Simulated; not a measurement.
**CH₇NSn: search for a transition state**

Wanted: the transition state of a 1,1-elimination (form N2–H4 and break Sn1–N2, Sn1–H4). The guess is relaxed with those distances held, a saddle search follows, and vibrations and two downhill relaxations check it.

Program: an electronic-structure code, Gaussian basis. Level of theory: PBE0-D4, def2-SVP first, then def2-TZVP. These are calculated values, not measurements.

21 further runs of the same task are left out: 21 set aside as unsound or not needed.

### 1 Starting geometry

The guess: 10 atoms, charge 0, spin multiplicity 1.

Atoms are counted from 1 here; the program's logs count them from 0.

Bond lengths: Sn1–N2 2.457 Å, Sn1–H5 1.861 Å, Sn1–H6 1.821 Å, N2–C3 1.445 Å, N2–H7 1.012 Å, C3–H8 1.091 Å, C3–H9 1.093 Å, C3–H10 1.086 Å. Angles: N2–Sn1–H5 84.9°, N2–Sn1–H6 85.2°, H5–Sn1–H6 87.8°, Sn1–N2–C3 126.2°, Sn1–N2–H7 121.9°, C3–N2–H7 111.6°, N2–C3–H8 108.7°, N2–C3–H9 113.1°, N2–C3–H10 108.6°, H8–C3–H9 108.7°, H8–C3–H10 108.6°, H9–C3–H10 109.0°.

Geometry (Å):

```
Sn   -1.13680    0.37900    1.90520
N    -0.02740    0.66580   -0.26770
C     1.14760   -0.04000   -0.72660
H    -1.06430   -0.16230   -0.27470
H    -2.56360   -0.27450    0.90430
H    -0.43410   -1.30070    1.86840
H    -0.30770    1.38700   -0.91940
H     1.99880    0.64240   -0.69810
H     1.04480   -0.43070   -1.74270
H     1.34270   -0.86600   -0.04870
```

Distances that are to change: N2–H4 1.33 Å, Sn1–N2 2.46 Å, Sn1–H4 2.25 Å.

### 2 Constrained relaxation of the guess

hold/in.yaml

```yaml
crystal:
  periodic: [false, false, false]
  atoms:
    - {symbol: Sn, position_ang: [-1.136800, 0.379000, 1.905200]}
    - {symbol: N, position_ang: [-0.027400, 0.665800, -0.267700]}
    - {symbol: C, position_ang: [1.147600, -0.040000, -0.726600]}
    - {symbol: H, position_ang: [-1.064300, -0.162300, -0.274700]}
    - {symbol: H, position_ang: [-2.563600, -0.274500, 0.904300]}
    - {symbol: H, position_ang: [-0.434100, -1.300700, 1.868400]}
    - {symbol: H, position_ang: [-0.307700, 1.387000, -0.919400]}
    - {symbol: H, position_ang: [1.998800, 0.642400, -0.698100]}
    - {symbol: H, position_ang: [1.044800, -0.430700, -1.742700]}
    - {symbol: H, position_ang: [1.342700, -0.866000, -0.048700]}
basis:
  gaussian: {orbitals: def2-SVP}
hamiltonian: {xc: pbe0, dispersion: d4}
relax: {f_tol: 0.08, max_steps: 120, escape_saddle: false, constraints: [{distance: [1, 3]}, {distance: [0, 1]}, {distance: [0, 3]}]}
```

No record of the launch command was kept for these runs.

Further steps of the session: Saddle search in the small basis; Saddle search in triple zeta; Vibrations at the point found; Relaxing after a step of 0.30 Å one way along the mode; Relaxing after a step of 0.30 Å the other way along the mode.

Q: Predict the outcome of this session. Wanted: imaginary mode; barrier from the start side; barrier from the end side; energy of the step; pairs that change; zero-point energy at the saddle.

As calculated:

```
                       quantity                                      value
                 imaginary mode                                 1170i cm⁻¹
    barrier from the start side                                84.6 kJ/mol
      barrier from the end side                               147.9 kJ/mol
             energy of the step                               -63.3 kJ/mol
              pairs that change  Sn1–H5 formed, N2–H4 formed, H4–H5 broken
zero-point energy at the saddle                                   1.968 eV
```

What this shows: One imaginary mode, 1170i cm⁻¹, makes this a first-order saddle. The two relaxations don't end on the planned structures: the search found another step. At PBE0-D4/def2-TZVP the electronic barrier is 84.6 kJ/mol, about 34 kT at 298 K, and the step runs 63.3 kJ/mol downhill. The barrier is thin enough for tunnelling; the leading (Wigner) term alone is a factor of 2.3 at 298 K. A step off the saddle overshot and began above it in energy, so the link to its end is likely but not proven.

Run times: 97 of the runs behind this (inputs of 2 to 10 atoms) took 0.05 to 86 s of wall time each (median 2.2 s), on 4 threads (processor not recorded). Among them: PBE0-D4/def2-TZVP relaxation (2 runs, 2 to 8 atoms), 0.1 to 5.5 s each; PBE0-D4/def2-SVP (10 atoms), 9 s; PBE0-D4/def2-TZVP (2 runs, 10 atoms), 49 to 86 s each; PBE0-D4/def2-TZVP vibrational analysis (5 runs, 2 to 10 atoms), 0.15 to 74 s each. The times give a sense of scale, and aren't a controlled comparison. The program was a development build.
